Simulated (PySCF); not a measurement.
# Ways to converge the SCF of PtH2 (triplet)

The same problem is solved with other solver options, one edit a run.

Program: PySCF 2.14.0. Level of theory: method and basis as typed in the scripts. These are calculated values, not measurements.

1 further run of the same task is left out (it didn't finish).

## (1) The system as given

PtH2 (triplet): 3 atoms, charge 0, spin multiplicity 3.

Bond lengths: Pt1–H2 1.604 Å, Pt1–H3 1.604 Å. Angles: H2–Pt1–H3 131.9°.

## (2) Base script

Contents of input.py:

```python
from pyscf import gto, scf, mp

mol = gto.M(
    atom='Pt 0.0065 0.0014 0; H -0.6324 -0.1397 1.4645; H -0.6324 -0.1397 -1.4645',
    basis='def2-svpd',
    ecp={'Pt': 'def2-svpd'},
    charge=0,
    spin=2,
    verbose=4,
)
mf = scf.UHF(mol)
mf.level_shift = 0.3
mf.kernel()
mp.MP2(mf).kernel()
mf.dip_moment()
print('orbital energies (hartree):', [e[max(0, n-3):n+3].round(4) for e, n in zip(mf.mo_energy, mol.nelec)])
```

Launch:

```bash
python input.py
```

The log of this run is left out.

It gives: E(SCF) = -119.505917 Eh, E(MP2) − E(SCF) = -0.35494 Eh, ⟨S²⟩ = 2.018, μ = 1.55 D (of the SCF density).

No search for the lowest state was made; open d or f shells can end in a higher solution. The triplet is typed in the script; nothing here shows that it is the ground state.

## (3) Damping 0.2

Edit 1 changes damping: none → 0.2.

input.py: that of step 2 with these lines changed.

```diff
@@ -12,2 +12,4 @@
 mf.level_shift = 0.3
+mf.damp = 0.2
+mf.diis_start_cycle = 8
 mf.kernel()
```

Launch:

```bash
python input.py
```

The log of the run (excerpt; [...] marks lines left out):

```text
PySCF version 2.14.0

[INPUT] verbose = 4
[INPUT] num. atoms = 3
[INPUT] num. electrons = 20
[INPUT] charge = 0
[INPUT] spin (= nelec alpha-beta = 2S) = 2
[INPUT] symmetry False subgroup None
[INPUT] Mole.unit = angstrom
[INPUT] Symbol           X                Y                Z      unit          X                Y                Z       unit  Magmom
[INPUT]  1 Pt     0.006500000000   0.001400000000   0.000000000000 AA    0.012283219810   0.002645616574   0.000000000000 Bohr   0.0
[INPUT]  2 H     -0.632400000000  -0.139700000000   1.464500000000 AA   -1.195062801175  -0.263994739602   2.767503909426 Bohr   0.0
[INPUT]  3 H     -0.632400000000  -0.139700000000  -1.464500000000 AA   -1.195062801175  -0.263994739602  -2.767503909426 Bohr   0.0

nuclear repulsion = 12.0573557566608
number of shells = 21
number of NR pGTOs = 80
number of NR cGTOs = 51
basis = def2-svpd
ecp = {'Pt': 'def2-svpd'}

******** <class 'pyscf.scf.uhf.UHF'> ********
method = UHF
initial guess = minao
damping factor = 0.2
level_shift factor = 0.3
DIIS = <class 'pyscf.scf.diis.CDIIS'>
diis_start_cycle = 8
diis_space = 8
diis_damp = 0
SCF conv_tol = 1e-09
SCF conv_tol_grad = None
SCF max_cycles = 50
direct_scf = True
direct_scf_tol = 1e-13
number electrons alpha = 11  beta = 9
Set gradient conv threshold to 3.16228e-05
init E= -107.485807150351
[... the frontier-level lines of each cycle are left out ...]

cycle= 1 E= -119.244566824719  delta_E= -11.8  |g|= 0.727  |ddm|= 5.85
cycle= 2 E= -119.432857078292  delta_E= -0.188  |g|= 0.171  |ddm|= 0.739
cycle= 3 E= -119.447206624702  delta_E= -0.0143  |g|= 0.088  |ddm|= 0.178
cycle= 4 E= -119.456248768905  delta_E= -0.00904  |g|= 0.0683  |ddm|= 0.128
cycle= 5 E= -119.463144525781  delta_E= -0.0069  |g|= 0.0597  |ddm|= 0.104
cycle= 6 E= -119.468720579412  delta_E= -0.00558  |g|= 0.0539  |ddm|= 0.0874
cycle= 7 E= -119.473342104282  delta_E= -0.00462  |g|= 0.0494  |ddm|= 0.0741
cycle= 8 E= -119.478546537664  delta_E= -0.0052  |g|= 0.0443  |ddm|= 0.0861
cycle= 9 E= -119.482696632384  delta_E= -0.00415  |g|= 0.04  |ddm|= 0.0727
cycle= 10 E= -119.493737022654  delta_E= -0.011  |g|= 0.0287  |ddm|= 0.264
[... 13 lines of further cycles left out ...]
cycle= 24 E= -119.505907011863  delta_E= -2.76e-05  |g|= 0.00153  |ddm|= 0.0218
cycle= 25 E= -119.505914743061  delta_E= -7.73e-06  |g|= 0.000883  |ddm|= 0.0114
cycle= 26 E= -119.505916406811  delta_E= -1.66e-06  |g|= 0.000466  |ddm|= 0.00445
cycle= 27 E= -119.505916863253  delta_E= -4.56e-07  |g|= 0.000246  |ddm|= 0.00209
cycle= 28 E= -119.50591704161  delta_E= -1.78e-07  |g|= 0.000165  |ddm|= 0.00176
cycle= 29 E= -119.50591709849  delta_E= -5.69e-08  |g|= 9.09e-05  |ddm|= 0.000858
cycle= 30 E= -119.505917114365  delta_E= -1.59e-08  |g|= 5.09e-05  |ddm|= 0.000426
cycle= 31 E= -119.505917119238  delta_E= -4.87e-09  |g|= 2.63e-05  |ddm|= 0.000168
cycle= 32 E= -119.505917123099  delta_E= -3.86e-09  |g|= 1.4e-05  |ddm|= 0.000229
cycle= 33 E= -119.505917123822  delta_E= -7.23e-10  |g|= 8.91e-06  |ddm|= 8.38e-05
Extra cycle  E= -119.505917124002  delta_E= -1.8e-10  |g|= 5.74e-06  |ddm|= 2.36e-05
converged SCF energy = -119.505917124002  <S^2> = 2.0183402  2S+1 = 3.012202

******** <class 'pyscf.mp.ump2.UMP2'> ********
nocc = (np.int64(11), np.int64(9)), nmo = (51, 51)
E(UMP2) = -119.860855215  E_corr = -0.354938090998604
E(SCS-UMP2) = -119.831617454241  E_corr = -0.325700330238941
E_corr(same-spin) = -0.115644668030059
E_corr(oppo-spin) = -0.239293422968545
Dipole moment(X, Y, Z, Debye):  1.51473,  0.33452, -0.00000
orbital energies (hartree): [array([-0.507 , -0.421 , -0.3366,  0.04  ,  0.0506,  0.1455]), array([-0.4654, -0.4628, -0.4197,  0.0193,  0.0265,  0.063 ])]
```

It took 2.3 s on 1 thread, shared host.

Outcome: E(SCF) = -119.505917 Eh (no change), 33 cycles, E(MP2) − E(SCF) = -0.35494 Eh, ⟨S²⟩ = 2.018, μ = 1.55 D (of the SCF density).

The script also starts DIIS later, which adds to the count of cycles.

## (4) Second-order solver on

Edit 2 changes second-order solver: off → on.

input.py: that of step 2 with these lines changed.

```diff
@@ -12,2 +12,3 @@
 mf.level_shift = 0.3
+mf = mf.newton()
 mf.kernel()
```

Launch:

```bash
python input.py
```

The log of the run:

```text
[... 21 set-up lines left out, the same as in an earlier log ...]
******** <class 'pyscf.soscf.newton_ah.SecondOrderUHF'> ********
method = SecondOrderUHF
[... 1 set-up line left out, the same as in an earlier log ...]
damping factor = 0
[... 2 set-up lines left out, the same as in an earlier log ...]
diis_start_cycle = 1
[... 8 set-up lines left out, the same as in an earlier log ...]
******** <class 'pyscf.scf.uhf.UHF'> Newton solver flags ********
SCF tol = 1e-09
conv_tol_grad = None
max. SCF cycles = 50
[... 2 set-up lines left out, the same as in an earlier log ...]
max_cycle_inner = 12
max_stepsize = 0.05
ah_start_tol = 1e+09
ah_level_shift = 0
ah_conv_tol = 1e-12
ah_lindep = 1e-14
ah_start_cycle = 1
ah_max_cycle = 40
ah_grad_trust_region = 2.5
kf_interval = 4
kf_trust_region = 5
canonicalization = True
Set conv_tol_grad to 3.16228e-05
[... the frontier-level lines of each cycle are left out ...]
[... 1 set-up line left out, the same as in an earlier log ...]
[... 1 set-up line left out, the same as in an earlier log ...]
Initial guess E= -119.190303665764  |g|= 0.73633
macro= 0  E= -119.463511449913  delta_E= -0.273208  |g|= 0.691074  2 KF 14 JK
macro= 1  E= -119.498846060077  delta_E= -0.0353346  |g|= 0.27233  3 KF 17 JK
macro= 2  E= -119.505105494929  delta_E= -0.00625943  |g|= 0.013385  2 KF 6 JK
macro= 3  E= -119.505917120778  delta_E= -0.000811626  |g|= 0.000223636  3 KF 16 JK
macro= 4  E= -119.505917123949  delta_E= -3.1711e-09  |g|= 3.29599e-05  1 KF 6 JK
macro= 5  E= -119.50591712395  delta_E= -6.53699e-13  |g|= 1.25935e-05  1 KF 2 JK
Canonicalize SCF orbitals
macro X = 6  E=-119.50591712395  |g|= 1.25935e-05  total 13 KF 68 JK
converged SCF energy = -119.50591712395  <S^2> = 2.01833  2S+1 = 3.0121952

******** <class 'pyscf.mp.ump2.UMP2'> ********
nocc = (np.int64(11), np.int64(9)), nmo = (51, 51)
E(UMP2) = -119.860858000714  E_corr = -0.354940876764005
E(SCS-UMP2) = -119.831619766957  E_corr = -0.32570264300672
E_corr(same-spin) = -0.115645856665484
E_corr(oppo-spin) = -0.239295020098522
Dipole moment(X, Y, Z, Debye):  1.51473,  0.33453,  0.00000
orbital energies (hartree): [array([-0.507 , -0.421 , -0.3366,  0.04  ,  0.0506,  0.1455]), array([-0.4654, -0.4628, -0.4197,  0.0193,  0.0265,  0.063 ])]
```

It took 2.5 s on 1 thread, shared host.

Result: E(SCF) = -119.505917 Eh (no change), 6 macro-iterations, E(MP2) − E(SCF) = -0.35494 Eh, ⟨S²⟩ = 2.018, μ = 1.55 D (of the SCF density).

## (5) Smearing width 0.005 hartree

Edit 3 changes smearing width: none → 0.005 hartree; step after the SCF: mp2 → none.

input.py: that of step 2 with these lines changed.

```diff
@@ -1,2 +1,2 @@
-from pyscf import gto, scf, mp
+from pyscf import gto, scf
 
@@ -11,5 +11,5 @@
 mf = scf.UHF(mol)
+mf = scf.addons.smearing_(mf, sigma=0.005, method='fermi')
 mf.level_shift = 0.3
 mf.kernel()
-mp.MP2(mf).kernel()
 mf.dip_moment()
```

Launch:

```bash
python input.py
```

The log of the run:

```text
[... 21 set-up lines left out, the same as in an earlier log ...]
******** <class 'pyscf.scf.smearing.SmearingUHF'> ********
method = SmearingUHF
[... 14 set-up lines left out, the same as in an earlier log ...]
init E= -107.485807150351
    sigma = 0.005  Optimized mu = -0.396409436279  entropy = 0.004205786387
    Total E(T) = -119.156513399435  Free energy = -119.156534428367  E0 = -119.156523913901
cycle= 1 E= -119.156513399435  delta_E= -11.7  |g|= 1.35  |ddm|= 5.76
    sigma = 0.005  Optimized mu = 0.109894982126  entropy = 1.15594743311e-15
    Total E(T) = -119.39822277165  Free energy = -119.39822277165  E0 = -119.39822277165
cycle= 2 E= -119.39822277165  delta_E= -0.242  |g|= 0.78  |ddm|= 1.09
    sigma = 0.005  Optimized mu = -0.00361927160133  entropy = -0
    Total E(T) = -119.456063887801  Free energy = -119.456063887801  E0 = -119.456063887801
cycle= 3 E= -119.456063887801  delta_E= -0.0578  |g|= 0.145  |ddm|= 0.412
    sigma = 0.005  Optimized mu = -0.0325659832937  entropy = -0
    Total E(T) = -119.474987456953  Free energy = -119.474987456953  E0 = -119.474987456953
cycle= 4 E= -119.474987456953  delta_E= -0.0189  |g|= 0.0715  |ddm|= 0.218
    sigma = 0.005  Optimized mu = -0.0624764998501  entropy = -0
    Total E(T) = -119.48815930131  Free energy = -119.48815930131  E0 = -119.48815930131
cycle= 5 E= -119.48815930131  delta_E= -0.0132  |g|= 0.0368  |ddm|= 0.232
    sigma = 0.005  Optimized mu = -0.0650505856877  entropy = -0
    Total E(T) = -119.49102944005  Free energy = -119.49102944005  E0 = -119.49102944005
cycle= 6 E= -119.49102944005  delta_E= -0.00287  |g|= 0.017  |ddm|= 0.0815
    sigma = 0.005  Optimized mu = -0.0726783703467  entropy = -0
    Total E(T) = -119.492022195729  Free energy = -119.492022195729  E0 = -119.492022195729
cycle= 7 E= -119.492022195729  delta_E= -0.000993  |g|= 0.00989  |ddm|= 0.0523
    sigma = 0.005  Optimized mu = -0.0739996916761  entropy = -0
    Total E(T) = -119.492217786627  Free energy = -119.492217786627  E0 = -119.492217786627
cycle= 8 E= -119.492217786627  delta_E= -0.000196  |g|= 0.0054  |ddm|= 0.0219
    sigma = 0.005  Optimized mu = -0.074721556731  entropy = -0
    Total E(T) = -119.492258339703  Free energy = -119.492258339703  E0 = -119.492258339703
cycle= 9 E= -119.492258339703  delta_E= -4.06e-05  |g|= 0.0025  |ddm|= 0.00992
    sigma = 0.005  Optimized mu = -0.0747859593976  entropy = -0
    Total E(T) = -119.492266384213  Free energy = -119.492266384213  E0 = -119.492266384213
cycle= 10 E= -119.492266384213  delta_E= -8.04e-06  |g|= 0.00104  |ddm|= 0.0046
    sigma = 0.005  Optimized mu = -0.0749038678196  entropy = -0
    Total E(T) = -119.492267849854  Free energy = -119.492267849854  E0 = -119.492267849854
cycle= 11 E= -119.492267849854  delta_E= -1.47e-06  |g|= 0.000512  |ddm|= 0.00186
    sigma = 0.005  Optimized mu = -0.0749055546689  entropy = -0
    Total E(T) = -119.492268162099  Free energy = -119.492268162099  E0 = -119.492268162099
cycle= 12 E= -119.492268162099  delta_E= -3.12e-07  |g|= 0.000221  |ddm|= 0.000856
    sigma = 0.005  Optimized mu = -0.0749068217032  entropy = -0
    Total E(T) = -119.492268235164  Free energy = -119.492268235164  E0 = -119.492268235164
cycle= 13 E= -119.492268235164  delta_E= -7.31e-08  |g|= 9.96e-05  |ddm|= 0.00045
    sigma = 0.005  Optimized mu = -0.0749054568524  entropy = -0
    Total E(T) = -119.492268252666  Free energy = -119.492268252666  E0 = -119.492268252666
cycle= 14 E= -119.492268252666  delta_E= -1.75e-08  |g|= 4.41e-05  |ddm|= 0.000249
    sigma = 0.005  Optimized mu = -0.0749074018435  entropy = -0
    Total E(T) = -119.492268256016  Free energy = -119.492268256016  E0 = -119.492268256016
cycle= 15 E= -119.492268256016  delta_E= -3.35e-09  |g|= 2.06e-05  |ddm|= 0.000119
    sigma = 0.005  Optimized mu = -0.074906169602  entropy = -0
    Total E(T) = -119.492268256631  Free energy = -119.492268256631  E0 = -119.492268256631
cycle= 16 E= -119.492268256631  delta_E= -6.15e-10  |g|= 9.34e-06  |ddm|= 5.28e-05
    sigma = 0.005  Optimized mu = -0.182746588079  entropy = 9.63049811439e-14
    Total E(T) = -119.492268256737  Free energy = -119.492268256737  E0 = -119.492268256737
Extra cycle  E= -119.492268256737  delta_E= -1.06e-10  |g|= 8.01e-06  |ddm|= 2.82e-05
converged SCF energy = -119.492268256737  <S^2> = -1.9539925e-14  2S+1 = 1
Dipole moment(X, Y, Z, Debye):  1.92183,  0.42443,  0.00000
orbital energies (hartree): [array([-0.4357, -0.3582, -0.0081,  0.0478,  0.0755,  0.1541]), array([-0.451 , -0.4465, -0.4357, -0.3582, -0.0081,  0.0478])]
```

Run time: 1.6 s. Hardware: 1 thread, shared host.

Outcome: E(SCF) = -119.492268 Eh, ⟨S²⟩ = 0.000, μ = 1.97 D.

Smearing with one chemical potential does not keep the typed spin. The energy is that at the smeared occupations, without the entropy term. Both spins end with the same levels: the smearing has lost the typed open shell.

## (6) Side by side

| run | E(SCF) (hartree) | from base (eV) | cycles | gap, α spin (eV) | SCF dipole (D) | after the SCF |
| --- | --- | --- | --- | --- | --- | --- |
| base | -119.505917 | 0 | 28 | 10.25 | 1.55 | MP2 correlation -9.658 eV |
| damping 0.2 | -119.505917 | 0.0000 | 33 | 10.25 | 1.55 | MP2 correlation -9.658 eV |
| second-order solver on | -119.505917 | 0.0000 | 6 macro | 10.25 | 1.55 | MP2 correlation -9.658 eV |
| smearing width 0.005 hartree | -119.492268 | not comparable | 16 | n/a | 1.97 | n/a |

Wall time on 1 thread, shared host, start-up included: base 2.3 s; damping 0.2 2.3 s; second-order solver on 2.5 s; smearing width 0.005 hartree 1.6 s.

Distance from each run's final energy (log10 hartree) by cycle:

| run | cycle 1 | cycle 2 | cycle 3 | cycle 5 | cycle 8 | cycle 12 |
| --- | --- | --- | --- | --- | --- | --- |
| base | -0.6 | -1.1 | -1.3 | -1.6 | -2.1 | -2.5 |
| damping 0.2 | -0.6 | -1.1 | -1.2 | -1.4 | -1.6 | -2.1 |
| second-order solver on | -1.4 | -2.2 | -3.1 | < -11 | done | done |
| smearing width 0.005 hartree | -0.5 | -1.0 | -1.4 | -2.4 | -4.3 | -7.0 |

What this shows: No change of the SCF energy comes from damping 0.2 or second-order solver on. The base needs 28 cycles and the run with damping 0.2 needs 33.
